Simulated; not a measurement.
# Mg3Cd2S5: a closer look at a trial structure

Aim: for this structure of Mg3Cd2S5, compute bands, density of states and charges, tighten the relaxation, compute its phonons and locate the band edges and the effective masses.

Method: DFT PBE, scalar-relativistic, plane waves, PAW.

1 further run of the same task is left out (set aside as unsound or not needed). Runs told in other sessions of the task aren't counted.

## Step 1: Starting point

The structure is tetragonal, space group I4/mmm (No. 139). Conventional cell: a = 3.785 Å, b = 3.785 Å, c = 26.778 Å, α = 90.00°, β = 90.00°, γ = 90.00°. Mg (site symmetry 4/mmm) has 6 S at 2.68 to 2.70 Å in its first shell of neighbours. Around Mg (site symmetry 4mm) lie 6 S at 2.60 to 2.68 Å. Cd (site symmetry 4mm) has 6 S at 2.68 to 2.71 Å in its first shell of neighbours. S (site symmetry 4/mmm) has 4 Mg at 2.68 Å and 2 Cd at 2.71 Å in its first shell of neighbours. S (site symmetry 4mm) has 2 Mg at 2.67 to 2.70 Å and 4 Cd at 2.68 Å in its first shell of neighbours. S (site symmetry 4mm) has 5 Mg at 2.60 to 2.68 Å and 1 Cd at 2.71 Å in its first shell of neighbours.

Structure file:

```
Mg Cd S
1.0
    -1.89238    1.89238   13.38875
     1.89238   -1.89238   13.38875
     1.89238    1.89238  -13.38875
Mg Cd S
3 2 5
Direct
  0.50000 0.50000 0.00000
  0.70043 0.70043 0.00000
  0.29957 0.29957 0.00000
  0.89873 0.89873 0.00000
  0.10127 0.10127 0.00000
  0.00000 0.00000 0.00000
  0.60067 0.60067 0.00000
  0.20249 0.20249 0.00000
  0.79751 0.79751 0.00000
  0.39933 0.39933 0.00000
```

It is the end of an earlier relaxation with the same method, from a generated guess; it needn't be the stable form of this composition. At a tolerance of 0.02 Å it has space group I4/mmm (No. 139); it has 19.18 Å³/atom, an uncorrected energy of -1.05 eV/atom over the elements.

## Step 2: Electronic structure at the relaxed geometry

input.yaml reads:

```yaml
crystal:
  lattice:
    - [-1.8923833559, 1.8923833559, 13.3887502907]
    - [1.8923833559, -1.8923833559, 13.3887502907]
    - [1.8923833559, 1.8923833559, -13.3887502907]
  atoms:
    - { symbol: Mg, position: [0.5, 0.5, 0.0] }
    - { symbol: Mg, position: [0.7004339321, 0.7004339321, 0.0] }
    - { symbol: Mg, position: [0.2995660679, 0.2995660679, 0.0] }
    - { symbol: Cd, position: [0.8987316215, 0.8987316215, 0.0] }
    - { symbol: Cd, position: [0.1012683785, 0.1012683785, 0.0] }
    - { symbol: S, position: [0.0, 0.0, 0.0] }
    - { symbol: S, position: [0.60067149, 0.60067149, 0.0] }
    - { symbol: S, position: [0.2024888522, 0.2024888522, 0.0] }
    - { symbol: S, position: [0.7975111478, 0.7975111478, 0.0] }
    - { symbol: S, position: [0.39932851, 0.39932851, 0.0] }
basis:
  ecutwfc: 420
kpoints:
  mp_grid: { grid: [10, 10, 10] }
  band_path:
    path:
      - [[0.0, 0.0, 0.0], [0.0, 0.0, 0.5], [0.25, 0.25, 0.25], [0.0, 0.5, 0.0], [0.0, 0.0, 0.0], [0.5, 0.5, -0.5], [0.25499434, 0.74500566, -0.25499434]]
      - [[-0.25499434, 0.25499434, 0.25499434], [0.0, 0.0, 0.0]]
      - [[0.0, 0.0, 0.5], [-0.00998868, 0.00998868, 0.5]]
      - [[0.5, 0.5, -0.00998868], [0.5, 0.5, -0.5]]
    npoints: 14
hamiltonian:
  xc: pbe
scf:
  occupations: { method: gaussian, width: 0.02 }
  n_extra_bands: 25
output:
  forces: true
  stress: true
  eigenvalues: true
  populations: true
  dos: { projected: true, de: 0.02, nscf_kmesh: { grid: [15, 15, 15] } }
  bader: true
  write_density: true
  write_potential: true
  elf: true
  volumetric_format: npy
```

Started as:

```console
dft run input.yaml --threads 4 --pin off --max-ram 8192MiB --backend cpu --events-out ev --progress --plain --runs-dir out
```

The program printed:

```text
Warning: RAYON_NUM_THREADS=4 ignored (pool sized by the plan → 4); use --threads N
basis.fft_grid_basis auto: the FFT boxes are laid along the combinations [[1, -1, 0], [0, 1, 0], [1, 0, 1]] of the cell's own vectors, 5.352, 13.654 and 3.785 Å long. The dense box has 36×96×27 points. Along the cell's own vectors, as sized, it would have 96×96×96, 9.48 times as many. Of the 16 symmetry operations that the crystal satisfies within crystal.symmetry.tolerance (time reversal apart; of a slab, those that keep its plane) the dense box along the cell's own vectors carries 16, and the one as laid loses 14 of those. basis.fft_grid_basis: typed keeps the cell's own vectors: state it where this run's energies or levels are differenced outside the engine with another run's, or held beside a run that keeps those vectors. Those combinations have planes normal to reciprocal vector 3, as the cell's own vectors have. Each planar average written beside output.write_density, output.write_potential has a row for each plane of the box: 27. The volumetric files lie along those combinations, not along the cell's own vectors: a cube or XSF file states them, and fields.json those of NumPy files.
scf.n_extra_bands = 25 over 50 filled bands (N_el = 100.0): the run solves 75 bands
Engine: dft, x86_64-unknown-linux-gnu
Pseudopotentials: kind: paw
Pseudopotential: Mg, paw, valence charge 10, recommended cutoff 420 eV (normal), Mg.paw
Pseudopotential: Cd, paw, valence charge 20, recommended cutoff 420 eV (normal), Cd.paw
Pseudopotential: S, paw, valence charge 6, recommended cutoff 420 eV (normal), S.paw
Functional definition: PBE
  parameter kappa = 0.804
  parameter beta = 0.06672455060314922
  exchange = pbe_x(kappa = kappa, mu = beta*pi^2/3)
  correlation = pbe_c(beta = beta)
Crystal: 10 atoms, lattice volume = 191.787 Å³
Basis set: ecut = 420 eV, 3737 PW (Γ), FFT grids on a1−a2, a2, a1+a3, exchange–correlation on 72×192×54 points (8 copies of the dense FFT grid, shifted against one another)
Bands: 75, of which v1, the nominal top of the filled ones, is band 50 counted from 1 (49 counted from 0)
Symmetry: 16 space group operations
Space group: I4/mmm (ITA 139), of the structure as read, at distance tolerance 5.8e-5 Å
k-points: 102 of 1000
Non-local potential: Mg, projectors of the file, l = 0: 3, l = 1: 2, l = 2: 1
Non-local potential: Cd, projectors of the file, l = 0: 3, l = 1: 2, l = 2: 2, l = 3: 1
Non-local potential: S, projectors of the file, l = 0: 2, l = 1: 2, l = 2: 2
PAW form: soft (Blöchl's): semilocal exchange-correlation on the pseudo side does not see the compensation charge
PAW one-centre angular grid: Mg, 110 points (default); XC on 64 Gauss nodes
PAW one-centre angular grid: Cd, 590 points (default); XC on 64 Gauss nodes
PAW one-centre angular grid: S, 110 points (default); XC on 64 Gauss nodes
Initial density: superposition of atomic densities (neutral atoms: chi_scale 0, normalization atom), corrected by the library's trained network
Initial wavefunctions: pseudopotential atomic-orbital guess
Functional: x = pbe(κ = 0.804, μ = 0.2195149727645171), c = pbe(β = 0.06672455060314922)
SCF iter   1: F=—  HF=-26801.122148 eV  |F-HF|=—  |Δ(HF+E_count)|=         —  Δρ=1.03e-3  dr2=1.70e-2  ethr=1.77e-3  ⟨swp⟩=6.0  Hψ=30961  notcnv=0  defer=553
preconditioner: auto → Resta (q_TF=auto, 2.448 Å⁻¹)  ε∞=3.5  [insulator: Δε(μ)=0.842 eV  Ē_g=13.026 eV  σ=0.020 eV  W_gap=1.00  n_scr=54 (ndim 8)  ℏωp=20.8 eV  f_vac=0.000  D(μ)=0.00/eV (n_scr^D=0)  ε∞_Penn≈3.5]
SCF iter   2: F=—  HF=-26801.121250 eV  |F-HF|=—  |Δ(HF+E_count)|=   8.98e-4  Δρ=6.68e-4  dr2=6.21e-3  ethr=1.70e-5  ⟨swp⟩=2.0  Hψ=10470  notcnv=0  defer=1736
SCF iter   3: F=—  HF=-26801.119875 eV  |F-HF|=—  |Δ(HF+E_count)|=   1.38e-3  Δρ=2.06e-4  dr2=2.10e-4  ethr=6.21e-6  ⟨swp⟩=2.0  Hψ=7525  notcnv=0  defer=1736
SCF iter   4: F=—  HF=-26801.119837 eV  |F-HF|=—  |Δ(HF+E_count)|=   3.76e-5  Δρ=8.56e-5  dr2=1.34e-5  ethr=2.10e-7  ⟨swp⟩=2.1  Hψ=8275  notcnv=0  defer=1736
SCF iter   5: F=—  HF=-26801.119876 eV  |F-HF|=—  |Δ(HF+E_count)|=   3.87e-5  Δρ=3.07e-5  dr2=1.61e-6  ethr=1.34e-8  ⟨swp⟩=2.0  Hψ=10441  notcnv=0  defer=1757
SCF iter   6: F=-26801.119876 eV  HF=-26801.119875 eV  |F-HF|=3.07e-8  |Δ(HF+E_count)|=   1.99e-7  Δρ=6.17e-6  dr2=5.63e-8  ethr=1.00e-10  ⟨swp⟩=14.3  Hψ=62280  notcnv=0
SCF 1 converged in 6 iterations: F = -26801.119876 eV  dr2 = 5.63e-8
NSCF: frozen V_eff on 130 k-points
NSCF: frozen V_eff on 288 k-points
SCF converged after 6 iterations
Free energy (F): -26801.119876 eV
Harris-Foulkes:  -26801.119875 eV  (|F-HF|=3.07e-8)
Internal energy: -26801.119876 eV  (E = F + TS)
E sigma→0 (E₀):  -26801.119876 eV
Fermi energy:    8.276326 eV
--- Per-component energies (eV) ---
  E_band       = -1927.221383
  E_kinetic    = 1776.347694
  E_local      = -12925.946341  (includes V_loc(G=0)·N_el)
  E_nonlocal   = 496.371637
  E_hartree    = 5459.554263
  E_xc         = -929.411745
  E_vxc        = -997.331502  (∫ρ·V_xc dr)
  E_paw        = -12049.076264  (= ΣΔE_a)
  E_vpaw       = -1195.776256  (= ΣTr[D̂ρ^β])
  E_aug_tail   = 0.000020  (compensation charges beyond the density's cutoff)
  E_ewald      = -8628.959140
  E_smearing   = -0.000000  (= −TS)
  E_closure    = 0.000000  (closes the sum)
  Σ components = -26801.119876   (vs F -26801.119876, Δ=0.00e0)
--- Forces (eV/Å), atoms counted from 1 ---
  atom   1  Mg     0.00000000    -0.00000000    -0.00000000
  atom   2  Mg     0.00000000     0.00000000     0.00670334
  atom   3  Mg     0.00000000     0.00000000    -0.00670334
  atom   4  Cd     0.00000000     0.00000000    -0.00040173
  atom   5  Cd    -0.00000000    -0.00000000     0.00040173
  atom   6  S      0.00000000     0.00000000     0.00000000
  atom   7  S      0.00000000    -0.00000000    -0.00020209
  atom   8  S     -0.00000000    -0.00000000    -0.00400022
  atom   9  S     -0.00000000    -0.00000000     0.00400022
  atom  10  S      0.00000000     0.00000000     0.00020209
  max |Σ_I F_I| component: 4.12e-18 eV/Å
--- Stress (GPa, compression-positive) ---
       -0.009138      -0.000000      -0.000000
       -0.000000      -0.009138      -0.000000
        0.000000      -0.000000       0.012691
  P = ⅓ Tr σ = -0.0019 GPa (-0.019 kbar)
--- Band table (eV; the first three rows and the last of 102) ---
  k-point 0: bands = ["-93.7631", "-93.7631", "-67.6321", "-67.4578", "-67.4577", "-54.8409", "-54.8409", "-54.8409", "-54.8409", "-54.8400", "-54.8400", "-34.3887", "-34.3831", "-34.3831", "-34.2121", "-34.2121", "-34.2112", "-34.2112", "-34.2105", "-34.2084", "-5.0650", "-4.7516", "-4.5200", "-4.0261", "-3.7350", "0.0496", "0.0504", "0.2118", "0.2120", "0.2163", "0.3006", "0.3006", "0.3113", "0.3113", "0.4834", "3.7564", "3.8969", "5.4580", "5.5813", "5.8058", "5.8058", "5.8700", "5.8700", "6.5268", "6.5268", "6.8126", "6.8126", "7.2318", "7.2772", "7.2772", "9.0028", "9.7369", "10.3803", "12.0221", "12.2344", "12.4096", "12.8145", "13.8277", "14.5999", "14.6946", "15.0714", "15.9254", "15.9254", "16.3016", "16.6034", "16.6034", "16.9900", "16.9900", "17.3069", "17.5167", "17.8776", "18.2877", "18.7426", "18.9331", "18.9331"]
  k-point 1: bands = ["-93.7631", "-93.7631", "-67.6320", "-67.4578", "-67.4577", "-54.8410", "-54.8410", "-54.8410", "-54.8410", "-54.8400", "-54.8400", "-34.3887", "-34.3833", "-34.3833", "-34.2123", "-34.2122", "-34.2116", "-34.2114", "-34.2103", "-34.2085", "-4.9437", "-4.6409", "-4.4246", "-3.9742", "-3.6995", "0.0743", "0.0753", "0.1119", "0.1285", "0.2231", "0.2718", "0.2884", "0.2892", "0.3009", "0.4679", "3.8078", "3.8690", "4.7976", "5.0520", "5.5476", "5.5889", "5.7676", "5.8312", "6.3099", "6.5654", "6.5720", "7.0311", "7.0686", "7.1008", "7.2897", "9.9105", "10.3878", "11.1320", "12.3145", "12.6450", "13.0074", "13.3400", "14.1807", "14.2851", "14.2924", "14.9278", "15.2751", "16.0506", "16.0590", "16.2487", "16.2500", "16.3601", "16.4439", "16.6981", "16.8782", "17.0701", "17.8279", "17.8471", "18.7837", "19.1360"]
  k-point 2: bands = ["-93.7630", "-93.7630", "-67.6320", "-67.4578", "-67.4577", "-54.8413", "-54.8413", "-54.8412", "-54.8412", "-54.8400", "-54.8400", "-34.3886", "-34.3838", "-34.3838", "-34.2128", "-34.2125", "-34.2124", "-34.2118", "-34.2099", "-34.2086", "-4.6267", "-4.3759", "-4.1702", "-3.8661", "-3.6229", "-0.0595", "-0.0371", "0.1512", "0.1527", "0.2151", "0.2217", "0.2588", "0.2735", "0.2748", "0.4836", "3.8517", "3.8831", "4.1709", "4.5087", "4.9414", "4.9525", "5.5254", "5.7999", "5.8039", "5.8162", "6.0368", "6.6871", "6.6910", "7.0802", "7.7583", "11.5012", "11.8192", "12.1929", "12.9503", "13.2073", "13.9141", "14.0192", "14.1888", "14.4680", "14.4741", "14.5193", "14.5944", "14.7079", "14.7869", "14.8004", "14.8960", "14.9581", "16.5387", "16.8206", "16.8208", "16.9495", "17.3225", "17.4445", "18.9385", "19.6159"]
  k-point 101: bands = ["-93.7631", "-93.7631", "-67.6321", "-67.4578", "-67.4577", "-54.8409", "-54.8409", "-54.8409", "-54.8409", "-54.8400", "-54.8400", "-34.3887", "-34.3831", "-34.3831", "-34.2121", "-34.2121", "-34.2112", "-34.2112", "-34.2105", "-34.2084", "-4.9890", "-4.9168", "-4.3604", "-4.1098", "-3.7216", "0.0496", "0.0504", "0.1357", "0.2118", "0.2120", "0.3003", "0.3003", "0.3116", "0.3116", "0.5866", "3.4667", "4.4057", "4.7999", "5.7143", "5.7143", "6.0776", "6.0776", "6.2999", "6.2999", "6.5204", "6.5522", "6.9923", "6.9923", "7.2083", "7.2083", "8.9673", "10.2814", "10.9344", "11.3581", "11.3644", "12.3901", "12.8798", "13.6910", "15.4763", "15.5425", "15.7879", "15.7939", "16.0059", "16.0059", "16.2983", "16.2983", "16.4847", "16.5317", "17.6131", "17.6131", "17.8806", "17.9852", "17.9852", "18.2783", "18.4975"]
--- Löwdin populations: 10 sites ---
  site symbol       q [e]
     0     Mg      8.5718
     1     Mg      8.5686
     2     Mg      8.5686
     3     Cd     18.7171
     4     Cd     18.7171
     5      S      7.2243
     6      S      7.1545
     7      S      7.2567
     8      S      7.2567
     9      S      7.1545
  spilling = 0.008102 (of n_electrons = 100.000000)
--- Bader charges: 10 sites ---
  site symbol  charge [e]  shift [e]
     0     Mg      1.6673     0.0004
     1     Mg      1.6673     0.0005
     2     Mg      1.6673     0.0005
     3     Cd      0.9264     0.0016
     4     Cd      0.9264     0.0016
     5      S     -1.4253     0.0001
     6      S     -1.1710     0.0011
     7      S     -1.5436     0.0002
     8      S     -1.5436     0.0002
     9      S     -1.1710     0.0011
  estimated error of the sums over rays = 4.9e-4 e
```

Wall time 3.5 min (4 threads of Intel Xeon at 2.50GHz (Skylake/Cascade Lake), shared host); peak memory 2.4 GiB.

By site:

| atom | Löwdin electrons | Bader charge (e) | Bader volume (Å³) |
| --- | --- | --- | --- |
| Mg1 | 8.57 | +1.67 | 6.4 |
| Mg2 | 8.57 | +1.67 | 6.2 |
| Mg3 | 8.57 | +1.67 | 6.2 |
| Cd4 | 18.72 | +0.93 | 16.4 |
| Cd5 | 18.72 | +0.93 | 16.4 |
| S6 | 7.22 | -1.43 | 29.1 |
| S7 | 7.15 | -1.17 | 25.6 |
| S8 | 7.26 | -1.54 | 30.0 |
| S9 | 7.26 | -1.54 | 30.0 |
| S10 | 7.15 | -1.17 | 25.6 |

The Löwdin counts miss 0.81 of the 100 electrons, which the atomic orbitals do not span, so they are no charges.

bands.tsv at the labelled points (eV, zero at the valence-band top; the bands nearest the gap):

```tsv
point	band 47	band 48	band 49	band 50	band 51	band 52	band 53	band 54
Γ	-1.03	-0.61	-0.56	-0.56	1.16	1.90	2.54	4.18
X	-2.39	-2.24	-2.11	-2.08	0.87	2.15	2.49	3.74
P	-2.20	-2.19	-2.14	-2.14	0.88	2.00	2.78	3.39
N	-0.92	-0.34	-0.02	0.00	3.75	4.24	4.36	4.84
Γ	-1.03	-0.61	-0.56	-0.56	1.16	1.90	2.54	4.18
M	-0.85	-0.85	-0.63	-0.63	1.12	2.44	3.09	3.52
S	-0.93	-0.39	-0.02	0.00	3.89	3.97	4.62	4.80
S0	-0.93	-0.39	-0.02	0.00	3.89	3.97	4.62	4.80
Γ	-1.03	-0.61	-0.56	-0.56	1.16	1.90	2.54	4.18
X	-2.39	-2.24	-2.11	-2.08	0.87	2.15	2.49	3.74
R	-2.39	-2.24	-2.11	-2.08	0.88	2.15	2.49	3.74
G	-2.39	-2.24	-2.11	-2.08	0.88	2.15	2.49	3.74
M	-0.85	-0.85	-0.63	-0.63	1.12	2.44	3.09	3.52
```

Highest filled and lowest empty level along the path:

```
distance (1/Å)  highest filled (eV)  lowest empty (eV)
          0.00                -0.56               1.16
          0.34                -0.25               2.77
          0.67                -0.48               3.05
          1.01                -1.87               1.09
          1.19                -2.08               0.87
          1.22                -2.09               0.87
          1.26                -2.11               0.88
          1.29                -2.14               0.88
          1.53                -1.79               1.43
          1.77                -0.84               2.88
          2.00                -0.24               3.98
          2.24                -0.08               3.80
          2.48                -0.34               3.15
          2.72                -0.52               1.97
          2.96                -0.56               1.16
          3.03                -0.57               1.16
          3.09                -0.60               1.15
          3.16                -0.63               1.13
          3.31                -0.61               1.33
          3.54                -0.55               2.40
          3.78                -0.25               3.54
          4.01                 0.00               3.89
          4.19                -0.13               3.75
          4.43                -0.37               2.96
          4.67                -0.54               1.70
          4.85                -2.08               0.87
          4.86                -2.08               0.87
          4.87                -2.08               0.87
          4.87                -2.08               0.87
          4.96                -2.13               1.02
          5.29                -0.73               2.81
          5.62                -0.47               3.19
          5.95                -0.60               1.23
```

Counts of states by energy window (eV from the valence-band top), total and by projection:

| from | to | total | Mg 3s | Cd 5s | Cd 4d | S 3p |
| --- | --- | --- | --- | --- | --- | --- |
| -7 | -6 | 0.17 | 0.00 | 0.00 | 0.14 | 0.00 |
| -6 | -5 | 0.31 | 0.01 | 0.09 | 0.02 | 0.19 |
| -5 | -4 | 4.42 | 0.32 | 0.58 | 0.16 | 3.18 |
| -4 | -3 | 5.35 | 0.52 | 0.19 | 0.14 | 4.19 |
| -3 | -2 | 6.12 | 0.18 | 0.14 | 0.09 | 5.39 |
| -2 | -1 | 9.02 | 0.06 | 0.07 | 0.13 | 8.43 |
| -1 | 0 | 4.77 | 0.01 | 0.01 | 0.17 | 4.46 |
| 0 | 1 | 0.02 | 0.00 | 0.01 | 0.00 | 0.00 |
| 1 | 2 | 0.37 | 0.03 | 0.23 | 0.00 | 0.06 |
| 2 | 3 | 1.23 | 0.26 | 0.50 | 0.00 | 0.23 |
| 3 | 4 | 2.95 | 0.72 | 0.74 | 0.01 | 0.55 |
| 4 | 5 | 5.21 | 1.45 | 0.35 | 0.01 | 0.67 |
| 5 | 6 | 5.18 | 0.38 | 0.12 | 0.00 | 0.29 |

A further 70 or so states lie below the table's range.

The maps below are laid out on this run's own conventional cell (a, b, c = 3.785, 3.785, 26.778 Å).

Density in a lattice plane of the grid's cell (edges 3.78 and 26.78 Å, at 0.000 of the third edge), which holds Mg and Cd and S.

Ten even steps from '0' (-0.04 e/Å³) to '9' (30.45 e/Å³):
```
000000
810001
000000
000000
000000
900000
000000
000000
000000
900000
000000
000000
000000
900000
000000
000000
000000
810001
000000
000000
```
Columns run along the first of these edges and rows up along the second, over one cell in 6 and 20 even steps from the bottom left corner. Atoms in the plane (fractional): Mg at (0.00, 0.50), Mg at (0.00, 0.70), Mg at (0.00, 0.30), Cd at (0.00, 0.90), Cd at (0.00, 0.10), S at (0.00, 0.00), S at (0.00, 0.60), S at (0.00, 0.20), S at (0.00, 0.80), S at (0.00, 0.40).

ELF in the same plane.

Values, 12 rows by 6 columns:
```
0.61 0.38 0.11 0.06 0.11 0.38
0.80 0.71 0.30 0.04 0.30 0.71
0.73 0.57 0.12 0.03 0.12 0.57
0.07 0.06 0.05 0.04 0.05 0.06
0.58 0.84 0.51 0.06 0.51 0.84
0.18 0.31 0.08 0.10 0.08 0.31
0.58 0.84 0.51 0.06 0.51 0.84
0.07 0.06 0.05 0.04 0.05 0.06
0.73 0.57 0.12 0.03 0.12 0.57
0.80 0.71 0.30 0.04 0.30 0.71
0.61 0.38 0.11 0.06 0.11 0.38
0.02 0.78 0.70 0.10 0.70 0.78
```
Columns run along the first of these edges and rows up along the second, over one cell in 6 and 12 even steps from the bottom left corner. Atoms in the plane (fractional): Mg at (0.00, 0.50), Mg at (0.00, 0.70), Mg at (0.00, 0.30), Cd at (0.00, 0.90), Cd at (0.00, 0.10), S at (0.00, 0.00), S at (0.00, 0.60), S at (0.00, 0.20), S at (0.00, 0.80), S at (0.00, 0.40).

Both are smooth fields of the valence electrons: close to the nuclei they are not physical.

The highest ELF values outside the cores: 0.90 in the shell around S, 0.9 Å from S.

## Step 3: Changing settings: lower_state_search light, chi_scale 0.0

input.yaml reads:

```yaml
crystal:
  lattice:
    - [-1.8923833559, 1.8923833559, 13.3887502907]
    - [1.8923833559, -1.8923833559, 13.3887502907]
    - [1.8923833559, 1.8923833559, -13.3887502907]
  atoms:
    - { symbol: Mg, position: [0.5, 0.5, 0.0] }
    - { symbol: Mg, position: [0.7004339321, 0.7004339321, 0.0] }
    - { symbol: Mg, position: [0.2995660679, 0.2995660679, 0.0] }
    - { symbol: Cd, position: [0.8987316215, 0.8987316215, 0.0] }
    - { symbol: Cd, position: [0.1012683785, 0.1012683785, 0.0] }
    - { symbol: S, position: [0.0, 0.0, 0.0] }
    - { symbol: S, position: [0.60067149, 0.60067149, 0.0] }
    - { symbol: S, position: [0.2024888522, 0.2024888522, 0.0] }
    - { symbol: S, position: [0.7975111478, 0.7975111478, 0.0] }
    - { symbol: S, position: [0.39932851, 0.39932851, 0.0] }
basis:
  ecutwfc: 420
kpoints:
  mp_grid: { grid: [10, 10, 10] }
hamiltonian:
  xc: pbe
scf:
  occupations: { method: gaussian, width: 0.02 }
  lower_state_search: light
  initial_density: { chi_scale: 0.0 }
output:
  forces: true
  eigenvalues: true
  stress: true
```

Started as:

```console
dft run input.yaml --threads 4 --pin off --max-ram 8192MiB --backend cpu --events-out ev --progress --plain --runs-dir out
```

The program printed (excerpt; [...] marks lines left out):

```text
Warning: RAYON_NUM_THREADS=4 ignored (pool sized by the plan → 4); use --threads N
[...]
[... 5 set-up lines as earlier in the session ...]
[...]
Crystal: 10 atoms, lattice volume = 191.787 Å³
[...]
  atom   5  Cd     0.00000000    -0.00000000     0.00036118
  atom   6  S     -0.00000000     0.00000000    -0.00000000
  atom   7  S      0.00000000     0.00000000    -0.00025317
  atom   8  S     -0.00000000     0.00000000    -0.00394217
[...]
--- Stress (GPa, compression-positive) ---
       -0.009128      -0.000000      -0.000000
       -0.000000      -0.009128      -0.000000
       -0.000000       0.000000       0.012758
  P = ⅓ Tr σ = -0.0018 GPa (-0.018 kbar)
--- Band table (eV; the first three rows and the last of 102) ---
[...]
```

Run time: 43 s. Hardware: 4 threads of Intel Xeon at 2.50GHz (Skylake/Cascade Lake), shared host; peak memory 1.1 GiB.

| run | ending | energy change | pressure (GPa) | gap (eV) | force (eV/Å) | cycles | time |
| --- | --- | --- | --- | --- | --- | --- | --- |
| step 2 | converged | 0 | 0.0 | 0.87 | 0.01 | 6 | 3.5 min |
| variant | converged | 0.0 meV/atom | 0.0 | 0.87 | 0.01 | 8 | 43 s |

The changed input (search for lower states and start) leaves the energy the same to the digits printed.

[end of part 1 of 3]
